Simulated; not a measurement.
# HCl: the cost of one run

Method: DFT PBE, scalar-relativistic, plane waves, PAW.

1 further run of the same task is left out (set aside as unsound or not needed).

## (1) The system as given

Symmetry: Fm-3m, No. 225, cubic system. Conventional cell: a = 5.760 Å, b = 5.760 Å, c = 5.760 Å, α = 90.00°, β = 90.00°, γ = 90.00°. H (site symmetry m-3m) has 6 Br at 2.88 Å as nearest neighbours. Br (site symmetry m-3m) has 6 H at 2.88 Å as nearest neighbours.

Structure file:

```xyz
2
Lattice="0.0000 2.8800 2.8800 2.8800 0.0000 2.8800 2.8800 2.8800 0.0000" Properties=species:S:1:pos:R:3 pbc="T T T"
H     0.0000    0.0000    0.0000
Br    2.8800    2.8800    2.8800
```

The structure comes from the Crystallography Open Database.

## (2) Substitution of an element, cell strained: Br → Cl, first probe

The change: Cl takes all sites of Br, and lengths are scaled by 0.928 as a first guess of the size; strain xx, yy, zz, yz, xz, xy = +1.8, +1.8, +1.8, +0.0, +0.0, +0.0 %.

The input, input.yaml:

```yaml
crystal:
  lattice:
    - [0.0, 2.7227070262, 2.7227070262]
    - [2.7227070262, 0.0, 2.7227070262]
    - [2.7227070262, 2.7227070262, 0.0]
  atoms:
    - { symbol: H, position: [0.0, 0.0, 0.0] }
    - { symbol: Cl, position: [0.5, 0.5, 0.5] }
basis:
  ecutwfc: 420
kpoints:
  mp_grid: { grid: [6, 6, 6] }
hamiltonian:
  xc: pbe
scf:
  occupations: { method: gaussian, width: 0.1 }
output:
  forces: true
  stress: true
  eigenvalues: true
```

Run with:

```bash
> dft run input.yaml --threads 1 --pin off --max-ram 1331MiB --backend cpu --events-out ev --progress --plain --runs-dir out
```

**Question.** How long does this run take on 1 thread of an x86-64 CPU, shared host, and how much memory does it need?

About 1.2 s, with a peak of 0.28 GiB.
